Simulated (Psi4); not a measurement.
# AlNH3OF (SMILES [NH2][Al]([OH])[F]) at HF/STO-3G, part 2 of 2

Psi4 1.11.

### 3 The distorted shape, same level

Contents of alfh3no.py:

```python
import psi4

psi4.set_memory('2200 MB')
psi4.set_num_threads(1)
psi4.set_output_file('output.dat', False)

molecule = psi4.geometry("""
0 1
N     -0.230108     1.284432    -0.529210
Al     0.206392    -0.272368     0.153390
O      1.708092    -0.646568     0.820590
F     -1.265600    -1.822100     0.146500
H     -1.133508     1.487832    -0.923510
H      0.369292     2.089932    -0.585110
H      2.444892    -0.043368     0.881090
symmetry c1
""")

psi4.set_options({
    'puream': True,
    'e_convergence': 1e-09,
    'd_convergence': 1e-08,
    'scf_type': 'pk',
})

energy_value, wavefunction = psi4.gradient('scf/STO-3G', return_wfn=True)
psi4.oeprop(wavefunction, 'LOWDIN_CHARGES', 'QUADRUPOLE', 'MULLIKEN_CHARGES', title='SCF')
print('gradient / Eh bohr^-1')
print(energy_value.np.round(6))
print(f'energy = {wavefunction.energy():.10f} Eh')
```

Started as:

```sh
$ python alfh3no.py
```

output.dat:

```text
Psi4 1.11 release

gradient() will perform analytic gradient computation.

   => Loading Basis Set <=

    Name: STO-3G
    Role: ORBITAL
    Keyword: BASIS

         ---------------------------------------------------------
                                   SCF
                              RHF Reference
                        1 Threads,   2098 MiB Core
         ---------------------------------------------------------

  ==> Geometry <==

    Molecular point group: c1
    Full point group: C1

    Geometry (in Angstrom), charge = 0, multiplicity = 1:

       Center              X                  Y                   Z               Mass
    ------------   -----------------  -----------------  -----------------  -----------------
         N           -0.322723926419     1.673787718062    -0.681159499467    14.003074004430
         AL           0.113776073581     0.116987718062     0.001440500533    26.981538530000
         O            1.615476073581    -0.257212281938     0.668640500533    15.994914619570
         F           -1.358215926419    -1.432744281938    -0.005449499467    18.998403162730
         H           -1.226123926419     1.877187718062    -1.075459499467     1.007825032230
         H            0.276676073581     2.479287718062    -0.737059499467     1.007825032230
         H            2.352276073581     0.345987718062     0.729140500533     1.007825032230

  Running in c1 symmetry.

  Rotational constants: A =      0.20774  B =      0.15320  C =      0.08817 [cm^-1]
  Rotational constants: A =   6227.78348  B =   4592.70618  C =   2643.35358 [MHz]
  Nuclear repulsion =  148.353462166895383

  Charge       = 0
  Multiplicity = 1
  Electrons    = 40
  Nalpha       = 20
  Nbeta        = 20

  ==> Algorithm <==

  SCF Algorithm Type is PK.
  DIIS enabled.
  MOM disabled.
  Fractional occupation disabled.
  Guess Type is SAD.
  Energy threshold   = 1.00e-09
  Density threshold  = 1.00e-08
  Integral threshold = 1.00e-12

  ==> Primary Basis <==

  Basis Set: STO-3G
    Blend: STO-3G
    Number of shells: 17
    Number of basis functions: 27
    Number of Cartesian functions: 27
    Spherical Harmonics?: true
    Max angular momentum: 1

  ==> Integral Setup <==

  Using in-core PK algorithm.
   Calculation information:
      Number of atoms:                   7
      Number of AO shells:              17
      Number of primitives:             51
      Number of atomic orbitals:        27
      Number of basis functions:        27

      Integral cutoff                 1.00e-12
      Number of threads:                 1

  Performing in-core PK
  Using 143262 doubles for integral storage.
  We computed 10614 shell quartets total.
  Whereas there are 11781 unique shell quartets.

  ==> DiskJK: Disk-Based J/K Matrices <==

    J tasked:                  Yes
    K tasked:                  Yes
    wK tasked:                  No
    Memory [MiB]:             1573
    Schwarz Cutoff:          1E-12

  Minimum eigenvalue in the overlap matrix is 2.8274383677E-01.
  Reciprocal condition number of the overlap matrix is 1.3374019446E-01.
    Using symmetric orthogonalization.

  ==> Pre-Iterations <==

  SCF Guess: Superposition of Atomic Densities via on-the-fly atomic UHF (no occupation information).

   -------------------------
    Irrep   Nso     Nmo
   -------------------------
     A         27      27
   -------------------------
    Total      27      27
   -------------------------

  ==> Iterations <==

                        Total Energy        Delta E     RMS |[F,P]|

   @RHF iter SAD:  -463.49516860332767   -4.63495e+02   0.00000e+00
   @RHF iter   1:  -466.15806166553483   -2.66289e+00   1.57817e-02 ADIIS/DIIS
   @RHF iter   2:  -466.35528201107707   -1.97220e-01   4.79004e-03 ADIIS/DIIS
   @RHF iter   3:  -466.36801690539971   -1.27349e-02   9.15417e-04 ADIIS/DIIS
   @RHF iter   4:  -466.36905375093897   -1.03685e-03   1.69107e-04 ADIIS/DIIS
   @RHF iter   5:  -466.36908526556687   -3.15146e-05   4.56485e-05 DIIS
   @RHF iter   6:  -466.36908796531310   -2.69975e-06   1.02999e-05 DIIS
   @RHF iter   7:  -466.36908811506589   -1.49753e-07   2.96370e-06 DIIS
   @RHF iter   8:  -466.36908812763392   -1.25680e-08   1.01156e-06 DIIS
   @RHF iter   9:  -466.36908812929835   -1.66443e-09   2.34913e-07 DIIS
   @RHF iter  10:  -466.36908812939384   -9.54969e-11   9.72347e-08 DIIS
   @RHF iter  11:  -466.36908812941920   -2.53522e-11   3.44481e-08 DIIS
   @RHF iter  12:  -466.36908812942295   -3.75167e-12   2.96937e-09 DIIS
  Energy and wave function converged.

  ==> Post-Iterations <==

    Orbital Energies [Eh]
    ---------------------

    Doubly Occupied:

       1A    -57.826045     2A    -25.697920     3A    -20.133782
       4A    -15.207804     5A     -4.754130     6A     -2.983499
       7A     -2.982994     8A     -2.981616     9A     -1.281457
      10A     -1.194433    11A     -1.022438    12A     -0.563152
      13A     -0.560194    14A     -0.488771    15A     -0.359558
      16A     -0.353377    17A     -0.328940    18A     -0.328200
      19A     -0.300469    20A     -0.284919

    Virtual:

      21A      0.307638    22A      0.370951    23A      0.565649
      24A      0.612817    25A      0.739998    26A      0.800084
      27A      0.875321

    Final Occupation by Irrep:
              A
    DOCC [    20 ]
    NA   [    20 ]
    NB   [    20 ]

  @RHF Final Energy:  -466.36908812942295

   => Energetics <=

    Nuclear Repulsion Energy =            148.3534621668953832
    One-Electron Energy =                -950.1777037380152251
    Two-Electron Energy =                 335.4551534416968934
    Total Energy =                       -466.3690881294229484

Computation Completed

Properties will be evaluated at   0.000000,   0.000000,   0.000000 [a0]

Properties computed using the SCF density matrix

 Multipole Moments:

 ------------------------------------------------------------------------------------
     Multipole            Electronic (a.u.)      Nuclear  (a.u.)        Total (a.u.)
 ------------------------------------------------------------------------------------

 L = 1.  Multiply by 2.5417464519 to convert [e a0] to [Debye]
 Dipole X            :         -2.0031157            2.4995690            0.4964533
 Dipole Y            :         -4.5651768            5.6454070            1.0802302
 Dipole Z            :          0.8198570           -1.0066382           -0.1867812
 Magnitude           :                                                    1.2034328

 ------------------------------------------------------------------------------------

	total time  =          1 seconds =       0.02 minutes

         ------------------------------------------------------------
                                   SCF GRAD
         ------------------------------------------------------------

  ==> Geometry <==

    Molecular point group: c1
    Full point group: C1

    Geometry (in Angstrom), charge = 0, multiplicity = 1:

       Center              X                  Y                   Z               Mass
    ------------   -----------------  -----------------  -----------------  -----------------
         N           -0.322723926419     1.673787718062    -0.681159499467    14.003074004430
         AL           0.113776073581     0.116987718062     0.001440500533    26.981538530000
         O            1.615476073581    -0.257212281938     0.668640500533    15.994914619570
         F           -1.358215926419    -1.432744281938    -0.005449499467    18.998403162730
         H           -1.226123926419     1.877187718062    -1.075459499467     1.007825032230
         H            0.276676073581     2.479287718062    -0.737059499467     1.007825032230
         H            2.352276073581     0.345987718062     0.729140500533     1.007825032230

  Nuclear repulsion =  148.353462166895383

  ==> Basis Set <==

  Basis Set: STO-3G
    Blend: STO-3G
    Number of shells: 17
    Number of basis functions: 27
    Number of Cartesian functions: 27
    Spherical Harmonics?: true
    Max angular momentum: 1

  ==> DirectJKGrad: Integral-Direct SCF Gradients <==

    Gradient:                    1
    J tasked:                  Yes
    K tasked:                  Yes
    wK tasked:                  No
    Integrals threads:           1
    Schwarz Cutoff:          1E-12

  -Total Gradient:
     Atom            X                  Y                   Z
    ------   -----------------  -----------------  -----------------
       1       -0.009769783671     0.039032587908    -0.016689132289
       2        0.089119759597     0.089271900638     0.001960610489
       3        0.045462056192     0.033211801941     0.005103487700
       4       -0.110997731789    -0.116586831337    -0.000612911720
       5        0.007490544371    -0.003687961688     0.003942062546
       6       -0.005463349761    -0.009333485950     0.001183322658
       7       -0.015841494941    -0.031908011511     0.005112560617

	total time  =          0 seconds =       0.00 minutes

Properties will be evaluated at   0.000000,   0.000000,   0.000000 [a0]

Properties computed using the SCF density matrix

 Multipole Moments:

 ------------------------------------------------------------------------------------
     Multipole            Electronic (a.u.)      Nuclear  (a.u.)        Total (a.u.)
 ------------------------------------------------------------------------------------

 L = 1.  Multiply by 2.5417464519 to convert [e a0] to [Debye]
 Dipole X            :         -2.0031157            2.4995690            0.4964533
 Dipole Y            :         -4.5651768            5.6454070            1.0802302
 Dipole Z            :          0.8198570           -1.0066382           -0.1867812
 Magnitude           :                                                    1.2034328

 L = 2.  Multiply by 1.3450342976 to convert [e a0^2] to [Debye ang]
 Quadrupole XX       :       -181.6499511          162.4524900          -19.1974610
 Quadrupole XY       :        -35.1054804           34.9236281           -0.1818523
 Quadrupole XZ       :        -47.6316604           46.7051419           -0.9265185
 Quadrupole YY       :       -193.4600422          173.4943160          -19.9657262
 Quadrupole YZ       :         47.1054262          -45.9887552            1.1166710
 Quadrupole ZZ       :        -49.5131231           32.3406300          -17.1724931
 Traceless XX        :        -40.1089123           39.6900114           -0.4189009
 Traceless YY        :        -51.9190034           50.7318373           -1.1871660
 Traceless ZZ        :         92.0279157          -90.4218487            1.6060670

 ------------------------------------------------------------------------------------
  Mulliken Charges: (a.u.)
   Center  Symbol    Alpha    Beta     Spin     Total
       1     N     3.83248  3.83248  0.00000 -0.66497
       2    AL     5.94715  5.94715  0.00000  1.10569
       3     O     4.27014  4.27014  0.00000 -0.54028
       4     F     4.66724  4.66724  0.00000 -0.33449
       5     H     0.42980  0.42980  0.00000  0.14040
       6     H     0.43239  0.43239  0.00000  0.13523
       7     H     0.42079  0.42079  0.00000  0.15843

   Total alpha = 20.00000, Total beta = 20.00000, Total charge =  0.00000

  Lowdin Charges: (a.u.)
   Center  Symbol    Alpha    Beta     Spin     Total
       1     N     3.73827  3.73827  0.00000 -0.47655
       2    AL     6.03731  6.03731  0.00000  0.92537
       3     O     4.20450  4.20450  0.00000 -0.40899
       4     F     4.66340  4.66340  0.00000 -0.32681
       5     H     0.45414  0.45414  0.00000  0.09172
       6     H     0.45629  0.45629  0.00000  0.08743
       7     H     0.44609  0.44609  0.00000  0.10783

  Total alpha = 20.00000, Total beta = 20.00000, Total charge =  0.00000
```

On the terminal:

```text
gradient / Eh bohr^-1
[[-0.00977   0.039033 -0.016689]
 [ 0.08912   0.089272  0.001961]
 [ 0.045462  0.033212  0.005103]
 [-0.110998 -0.116587 -0.000613]
 [ 0.007491 -0.003688  0.003942]
 [-0.005463 -0.009333  0.001183]
 [-0.015841 -0.031908  0.005113]]
energy = -466.3690881294 Eh
```

It took 1.9 s on 1 thread of Intel Xeon Platinum 8488C (Sapphire Rapids), shared host; peak memory 0.18 GiB.

### 4 Outcome

The summary covers parts 1 to 2.

Level: HF/STO-3G.

| quantity | value |
| --- | --- |
| first shape: total energy | -466.48144 Eh |
| first shape: dipole moment | 2.16 D |
| first shape: HOMO energy | -7.89 eV |
| first shape: LUMO energy | 10.95 eV |
| first shape: HOMO–LUMO gap | 18.83 eV |
| first shape: largest force on an atom | 2.855 eV/Å |
| distorted shape: total energy | -466.36909 Eh |
| distorted shape: dipole moment | 3.06 D |
| distorted shape: HOMO energy | -7.75 eV |
| distorted shape: LUMO energy | 8.37 eV |
| distorted shape: HOMO–LUMO gap | 16.12 eV |
| distorted shape: largest force on an atom | 8.278 eV/Å |
| energy change with the Al2–F4 bond stretched from 1.644 to 2.137 Å | 3.057 eV |

In words: With the Al2–F4 bond stretched from 1.644 to 2.137 Å the energy rises by 3.06 eV (71 kcal/mol). The first shape isn't relaxed at this level, so the change isn't measured from a minimum. The minimal basis adds a large error of its own. The largest force (first shape) is 2.85 eV/Å: the shape isn't a stationary point for this species at this level. Mulliken charges (first shape) run from -0.67 on N1 to +1.19 on Al2; they depend strongly on the basis. Mulliken charges (distorted shape) run from -0.66 on N1 to +1.11 on Al2; they depend strongly on the basis.
